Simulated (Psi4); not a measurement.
**SnH3OF (SMILES [OH][SnH2][F]) at PBE/def2-SVPD (core potential)**

Aim: the vertical singlet–triplet gap of SnH3OF at PBE/def2-SVPD (core potential), from 2 runs. The job is set up through a Python script.

The calculation is run with Psi4 1.11.

## 1. The system as given

The species is SnH3OF (6 atoms), meant as a singlet with charge 0. SMILES: `[OH][SnH2][F]`. Geometry: relaxed at PBE0-D4/def2-TZVP. This is one conformer, not always the lowest.

Bond lengths: O1–Sn2 1.948 Å, Sn2–F3 1.922 Å, O1–H4 0.960 Å, Sn2–H5 1.701 Å, Sn2–H6 1.692 Å. Angles: O1–Sn2–F3 105.3°, O1–Sn2–H5 111.8°, O1–Sn2–H6 106.0°, F3–Sn2–H5 104.3°, F3–Sn2–H6 107.5°, Sn2–O1–H4 114.0°, H5–Sn2–H6 120.8°.

## 2. A single-point energy at PBE/def2-SVPD (core potential)

Input file run.py:

```python
import psi4

psi4.set_memory(2200000000)
psi4.set_num_threads(1)
psi4.set_output_file('output.dat', False)

geom = psi4.geometry("""
0 1
O     -1.414400    -0.333000    -0.425000
Sn     0.302300     0.255900     0.283700
F      1.409100    -1.315100     0.302100
H     -1.368600    -0.685700    -1.316700
H      1.096100     1.317100    -0.782100
H      0.017500     0.696700     1.891900
symmetry c1
no_reorient
no_com
""")

psi4.set_options({
    'basis': 'def2-SVPD',
    'puream': True,
    'e_convergence': 1e-09,
    'd_convergence': 1e-08,
    'scf_type': 'pk',
    'dft_radial_points': 99,
    'dft_spherical_points': 590,
})

e, wfn = psi4.energy('pbe', return_wfn=True)
print('E =', round(e, 9))
```

The run is started by

```bash
python run.py
```

output.dat:

```text
[...]
    !!!  WARNING: ECP capability is in beta. Please check occupations closely.  !!!
[...]
  Running in c1 symmetry.
[...]
  Nuclear repulsion =  145.590402924990826
[...]
  Multiplicity = 1
[...]
  Nalpha       = 21
  Nbeta        = 21
[...]
    Number of basis functions: 102
[...]
   @RKS iter   1:  -390.47037945118245   -9.70832e-01   9.69690e-03 DIIS/ADIIS
[...]
   @RKS iter  12:  -390.88742425847238   -7.08269e-11   9.23848e-09 DIIS
[...]
    Orbital Energies [Eh]
    ---------------------
    Doubly Occupied:
       1A    -24.229330     2A    -18.773045     3A     -4.935147
       4A     -3.318153     5A     -3.316215     6A     -3.313860
       7A     -1.039676     8A     -0.994505     9A     -0.980458
      10A     -0.978706    11A     -0.977864    12A     -0.951098
      13A     -0.874286    14A     -0.504214    15A     -0.418899
      16A     -0.357534    17A     -0.351237    18A     -0.331031
      19A     -0.307413    20A     -0.295531    21A     -0.273052
[...]
  @RKS Final Energy:  -390.88742425847238
   => Energetics <=
    Nuclear Repulsion Energy =            145.5904029249908262
    One-Electron Energy =                -911.0865990726435939
    Two-Electron Energy =                 412.6355662702218297
    DFT Exchange-Correlation Energy =     -38.0267943810414124
    Empirical Dispersion Energy =           0.0000000000000000
    VV10 Nonlocal Energy =                  0.0000000000000000
    Total Energy =                       -390.8874242584723788
[...]
 Multipole Moments:
 ------------------------------------------------------------------------------------
     Multipole            Electronic (a.u.)      Nuclear  (a.u.)        Total (a.u.)
 ------------------------------------------------------------------------------------
 L = 1.  Multiply by 2.5417464519 to convert [e a0] to [Debye]
 Dipole X            :        -14.6869077           14.6686211           -0.0182866
 Dipole Y            :         15.1540694          -14.2523144            0.9017549
 Dipole Z            :        -10.3444258           10.1164598           -0.2279660
 Magnitude           :                                                    0.9303036
[...]
```

The script printed:

```text
E = -390.887424258
```

Wall time 15 s (1 thread of INTEL XEON PLATINUM 8581C at 2.10GHz (Emerald Rapids), shared host); peak memory 0.87 GiB.

## 3. The triplet, same level

Input file fh3osn.xyz:

```xyz
6
FH3OSn
O     -1.414400    -0.333000    -0.425000
Sn     0.302300     0.255900     0.283700
F      1.409100    -1.315100     0.302100
H     -1.368600    -0.685700    -1.316700
H      1.096100     1.317100    -0.782100
H      0.017500     0.696700     1.891900
```

Input file calc.py:

```python
import psi4

psi4.set_memory(2200000000)
psi4.set_num_threads(1)
psi4.core.set_output_file('fh3osn.out', False)

with open('fh3osn.xyz') as f:
    atoms = ''.join(f.readlines()[2:])
m = psi4.geometry('0 3\n' + atoms + 'symmetry c1')

psi4.set_options({
    'basis': 'def2-SVPD',
    'reference': 'uks',
    'puream': True,
    'e_convergence': 1e-09,
    'd_convergence': 1e-08,
    'scf_type': 'pk',
    'dft_radial_points': 99,
    'dft_spherical_points': 590,
    'maxiter': 100,
})

energy_value, wavefunction = psi4.energy('pbe', return_wfn=True)
psi4.oeprop(wavefunction, 'MAYER_INDICES', 'MULLIKEN_CHARGES', 'DIPOLE')
print('E =', round(energy_value, 9))
```

The run is started by

```bash
python calc.py
```

fh3osn.out (excerpt; [...] marks lines left out):

```text
[...]
    !!!  WARNING: ECP capability is in beta. Please check occupations closely.  !!!
[...]
  Running in c1 symmetry.
[...]
  Nuclear repulsion =  145.590402924990826
[...]
  Multiplicity = 3
[...]
  Nalpha       = 22
  Nbeta        = 20
[...]
    Number of basis functions: 102
[...]
   @UKS iter   1:  -390.16957321949451   -6.67941e-01   1.02236e-02 ADIIS/DIIS
[...]
   @UKS iter  20:  -390.67789535557944   -1.81899e-12   4.01181e-09 DIIS
[...]
   @S^2 Observed:                2.006439851E+00
[...]
  @UKS Final Energy:  -390.67789535557944
   => Energetics <=
    Nuclear Repulsion Energy =            145.5904029249908262
    One-Electron Energy =                -910.4872144546138770
    Two-Electron Energy =                 412.2113254910341880
    DFT Exchange-Correlation Energy =     -37.9924093169905959
    Empirical Dispersion Energy =           0.0000000000000000
    VV10 Nonlocal Energy =                  0.0000000000000000
    Total Energy =                       -390.6778953555794374
[...]
 Multipole Moments:
 ------------------------------------------------------------------------------------
     Multipole            Electronic (a.u.)      Nuclear  (a.u.)        Total (a.u.)
 ------------------------------------------------------------------------------------
 L = 1.  Multiply by 2.5417464519 to convert [e a0] to [Debye]
 Dipole X            :          5.3016991           -5.5037722           -0.2020731
 Dipole Y            :         15.8256525          -15.1119238            0.7137287
 Dipole Z            :          6.0505394           -6.3430160           -0.2924766
 Magnitude           :                                                    0.7973611
[...]
  Mulliken Charges: (a.u.)
   Center  Symbol    Alpha    Beta     Spin     Total
       1     O     4.48047  4.02537  0.45510 -0.50584
       2    SN    11.04312 10.30922  0.73390  0.64766
       3     F     4.72785  4.70414  0.02372 -0.43199
       4     H     0.36873  0.40303 -0.03430  0.22824
       5     H     0.73110  0.23317  0.49793  0.03574
       6     H     0.64873  0.32507  0.32365  0.02620
   Total alpha = 22.00000, Total beta = 20.00000, Total charge =  0.00000
  Mayer Bond Indices:
[...]
```

Standard output:

```text
E = -390.677895356
```

It took 33 s on 1 thread of INTEL XEON PLATINUM 8581C at 2.10GHz (Emerald Rapids), shared host; peak memory 0.86 GiB.

## 4. Results

At PBE/def2-SVPD (core potential):

| quantity | value |
| --- | --- |
| singlet: total energy | -390.88742 Eh |
| singlet: dipole moment | 2.36 D |
| singlet: HOMO energy | -7.43 eV |
| singlet: LUMO energy | -1.68 eV |
| singlet: HOMO–LUMO gap | 5.75 eV |
| triplet: total energy | -390.67790 Eh |
| triplet: dipole moment | 2.03 D |
| triplet: HOMO energy (highest over α and β) | -2.39 eV |
| triplet: ⟨S²⟩ | 2.006 |
| vertical energy of the triplet above the singlet | 5.702 eV |

**Reading.** At this shape the triplet lies 5.70 eV (131 kcal/mol) above the singlet.
